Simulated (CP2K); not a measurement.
# C2H2BCl (SMILES C#CBCl) at AM1

What is the energy change on altering one bond length of C2H2BCl at AM1? 

The results are computed with CP2K 2026.2.

2 further runs of the same task are left out: 2 set aside as unsound or not needed.

### Step 1. Starting point

The species is C2H2BCl (6 atoms), meant as a singlet with charge 0. SMILES: `C#CBCl`. The shape is that of a GFN2-xTB optimisation.

Bond lengths: C1–C2 1.206 Å, C2–B3 1.506 Å, B3–Cl4 1.699 Å, C1–H5 1.052 Å, B3–H6 1.173 Å. Angles: C1–C2–B3 179.2°, C2–B3–Cl4 119.2°, C2–C1–H5 179.5°, C2–B3–H6 121.4°, Cl4–B3–H6 119.4°.

### Step 2. Energy and forces at AM1

Input file molecule.inp:

```
&GLOBAL
  PROJECT molecule
  RUN_TYPE ENERGY_FORCE
  PRINT_LEVEL MEDIUM
&END GLOBAL
&FORCE_EVAL
  METHOD Quickstep
  &DFT
    CHARGE 0
    MULTIPLICITY 1
    &QS
      METHOD AM1
      EPS_DEFAULT 1.0E-10
      &SE
        &COULOMB
          CUTOFF [angstrom] 50
          RC_RANGE [angstrom] 0
        &END COULOMB
        &EXCHANGE
          CUTOFF [angstrom] 50
          RC_RANGE [angstrom] 0
        &END EXCHANGE
      &END SE
    &END QS
    &POISSON
      PERIODIC NONE
      POISSON_SOLVER ANALYTIC
    &END POISSON
    &SCF
      SCF_GUESS ATOMIC
      EPS_SCF 1.0E-07
      MAX_SCF 100
      &DIAGONALIZATION
        ALGORITHM STANDARD
      &END DIAGONALIZATION
      &MIXING
        METHOD DIRECT_P_MIXING
        ALPHA 0.4
      &END MIXING
    &END SCF
    &PRINT
      &MOMENTS
        PERIODIC F
        REFERENCE COM
        MAX_MOMENT 1
      &END MOMENTS
      &MO ON
        ENERGIES T
        OCCUPATION_NUMBERS T
        NDIGITS 6
        &EACH
          QS_SCF 0
        &END EACH
        ADD_LAST NUMERIC
      &END MO
      &HIRSHFELD OFF
      &END HIRSHFELD
    &END PRINT
  &END DFT
  &SUBSYS
    &CELL
      ABC [angstrom] 13.7 16.2 15.4
      PERIODIC NONE
    &END CELL
    &COORD
      C      0.068240     1.270350    -1.007960
      C      0.062040     0.358890    -0.218890
      B      0.046840    -0.793030     0.751750
      Cl    -1.002840    -2.099380     0.471640
      H      0.080150     2.070570    -1.690940
      H      0.745560    -0.807400     1.694400
    &END COORD
    &TOPOLOGY
      &CENTER_COORDINATES
      &END CENTER_COORDINATES
    &END TOPOLOGY
  &END SUBSYS
  &PRINT
    &FORCES ON
    &END FORCES
  &END PRINT
&END FORCE_EVAL
```

Launch:

```
$ OMP_NUM_THREADS=1 cp2k.psmp -i molecule.inp > molecule.out 2>&1
```

Standard output:

```text
CP2K| version string:                                       CP2K version 2026.2
[...]
 GLOBAL| Method name                                                        CP2K
[...]
 GLOBAL| Run type                                                   ENERGY_FORCE
[...]
                             - Atoms:                                          6
[...]
                             - Spherical basis functions:                     18
[...]
 Number of electrons:                                                         20
[...]
     1 P_Mix/Diag. 0.40E+00    0.0     0.96578630       -21.8985392329 -2.19E+01
[...]
    18 DIIS/Diag.  0.36E-07    0.0     0.00000008       -26.6652259608 -7.82E-14
  *** SCF run converged in    18 steps ***
  Core-core repulsion energy [eV]:                            889.67432748149997
  Core Hamiltonian energy [eV]:                             -1150.63382918074058
  Two-electron integral energy [eV]:                         -929.27639508149025
  Electronic energy [eV]:                                   -1615.27202672148564
  Total energy [eV]:                                         -725.59769923998567
  Atomic reference energy [eV]:                               726.82146689417687
  Heat of formation [kcal/mol]:                                28.22075476053202
[...]
 SE_DIPOLE| Moment [Debye]         -0.61583813      -1.12088961       0.15633179
 SE_DIPOLE| Derivative [a.u.]       0.00000000       0.00000000       0.00000000
 ENERGY| Total FORCE_EVAL ( QS ) energy [hartree]            -26.665225960757635
 FORCES| Atomic forces [hartree/bohr]
 FORCES|   Atom     x               y               z               |f|
 FORCES|      1  4.65647192E-04 -1.36652949E-02  1.28034196E-02   1.87319157E-02
 FORCES|      2 -1.62410567E-03  9.02156725E-04 -3.59211979E-03   4.04412296E-03
 FORCES|      3 -4.82243738E-03  8.18331065E-03 -1.33848143E-02   1.64126698E-02
 FORCES|      4 -1.73586898E-03 -1.47606839E-03 -9.82716145E-04   2.48148142E-03
 FORCES|      5  1.48581371E-04  5.75244183E-03 -4.75014052E-03   7.46166861E-03
 FORCES|      6  7.56818346E-03  3.03454120E-04  9.90637111E-03   1.24701914E-02
 FORCES| Sum    -1.56125113E-16  3.66026653E-16  1.66533454E-16
 FORCES| Total atomic force                                       4.31374493E-16
[...]
```

Wall time 0.26 s (1 thread of Arm Neoverse V1, shared host).

### Step 3. The distorted shape

Input file run.inp:

```
&GLOBAL
    PROJECT run
    RUN_TYPE ENERGY_FORCE
    PRINT_LEVEL MEDIUM
&END GLOBAL

&FORCE_EVAL
    METHOD QUICKSTEP
    &DFT
        &QS
            METHOD AM1
            EPS_DEFAULT 1.0E-10
            &SE
                &COULOMB
                    CUTOFF [angstrom] 50
                    RC_RANGE [angstrom] 0
                &END COULOMB
                &EXCHANGE
                    CUTOFF [angstrom] 50
                    RC_RANGE [angstrom] 0
                &END EXCHANGE
            &END SE
        &END QS
        &POISSON
            PERIODIC NONE
            POISSON_SOLVER ANALYTIC
        &END POISSON
        &SCF
            SCF_GUESS ATOMIC
            EPS_SCF 1.0E-07
            MAX_SCF 100
            &DIAGONALIZATION
                ALGORITHM STANDARD
            &END DIAGONALIZATION
            &MIXING
                METHOD DIRECT_P_MIXING
                ALPHA 0.4
            &END MIXING
        &END SCF
        &PRINT
            &MOMENTS
                PERIODIC F
                REFERENCE COM
                MAX_MOMENT 1
            &END MOMENTS
            &MO ON
                ENERGIES T
                OCCUPATION_NUMBERS T
                NDIGITS 6
                &EACH
                    QS_SCF 0
                &END EACH
                ADD_LAST NUMERIC
            &END MO
            &HIRSHFELD OFF
            &END HIRSHFELD
        &END PRINT
    &END DFT
    &SUBSYS
        &CELL
            ABC 14 16.4 15.4
            PERIODIC NONE
        &END CELL
        &COORD
            C      0.278186     1.531632    -0.951935
            C      0.271986     0.620172    -0.162865
            B      0.256786    -0.531748     0.807775
            Cl    -1.002840    -2.099380     0.471640
            H      0.290096     2.331852    -1.634915
            H      0.955506    -0.546118     1.750425
        &END COORD
        &TOPOLOGY
            &CENTER_COORDINATES
            &END CENTER_COORDINATES
        &END TOPOLOGY
    &END SUBSYS
    &PRINT
        &FORCES ON
        &END FORCES
    &END PRINT
&END FORCE_EVAL
```

Launch:

```
$ OMP_NUM_THREADS=1 cp2k.psmp run.inp > run.out
```

Standard output:

```text
CP2K| version string:                                       CP2K version 2026.2
[...]
 GLOBAL| Method name                                                        CP2K
[...]
 GLOBAL| Run type                                                   ENERGY_FORCE
[...]
                             - Atoms:                                          6
[...]
                             - Spherical basis functions:                     18
[...]
 Number of electrons:                                                         20
[...]
     1 P_Mix/Diag. 0.40E+00    0.0     0.96033731       -22.0097292681 -2.20E+01
[...]
    17 DIIS/Diag.  0.53E-07    0.0     0.00000005       -26.6290026625 -1.31E-13
  *** SCF run converged in    17 steps ***
  Core-core repulsion energy [eV]:                            845.40215117841217
  Core Hamiltonian energy [eV]:                             -1157.33237978401098
  Two-electron integral energy [eV]:                         -825.36356912403983
  Electronic energy [eV]:                                   -1570.01416434603107
  Total energy [eV]:                                         -724.61201316761878
  Atomic reference energy [eV]:                               726.82146689417687
  Heat of formation [kcal/mol]:                                50.95121738051411
[...]
 SE_DIPOLE| Moment [Debye]         -1.88014135      -2.91278002       0.00987662
 SE_DIPOLE| Derivative [a.u.]       0.00000000       0.00000000       0.00000000
 ENERGY| Total FORCE_EVAL ( QS ) energy [hartree]            -26.629002662539385
 FORCES| Atomic forces [hartree/bohr]
 FORCES|   Atom     x               y               z               |f|
 FORCES|      1  4.25274367E-05 -1.41128025E-02  1.26291182E-02   1.89385223E-02
 FORCES|      2 -8.88805067E-03 -1.21199296E-02 -2.09235245E-03   1.51745866E-02
 FORCES|      3 -5.56073439E-02 -5.18687242E-02 -2.96307804E-02   8.16120358E-02
 FORCES|      4  6.31613509E-02  8.04358410E-02  1.53196377E-02   1.03411663E-01
 FORCES|      5  4.79477303E-04  6.56228647E-03 -5.01515068E-03   8.27316376E-03
 FORCES|      6  8.12038963E-04 -8.89667110E-03  8.78952769E-03   1.25325959E-02
 FORCES| Sum     2.04697370E-16  3.59087760E-16  9.71445147E-17
 FORCES| Total atomic force                                       4.24596384E-16
[...]
```

Wall time 0.26 s (1 thread of Arm Neoverse V1, shared host).

### Step 4. Summary of results

Level: AM1.

```
                                                          quantity          value
                                         first shape: total energy   -26.66523 Eh
                                        first shape: dipole moment         1.29 D
                                          first shape: HOMO energy      -11.18 eV
            first shape: heat of formation at this unrelaxed shape  28.2 kcal/mol
                             first shape: largest force on an atom     0.963 eV/Å
                                     distorted shape: total energy   -26.62900 Eh
                                    distorted shape: dipole moment         3.47 D
                                      distorted shape: HOMO energy      -11.22 eV
        distorted shape: heat of formation at this unrelaxed shape  51.0 kcal/mol
                         distorted shape: largest force on an atom     5.318 eV/Å
energy change with the B3–Cl4 bond stretched from 1.699 to 2.039 Å       0.986 eV
```

In words: With the B3–Cl4 bond stretched from 1.699 to 2.039 Å the energy rises by 0.99 eV (22.7 kcal/mol). The first shape isn't relaxed at this level, so the change isn't measured from a minimum. The largest force (first shape) is 0.96 eV/Å: the shape isn't a stationary point for this species at this level.
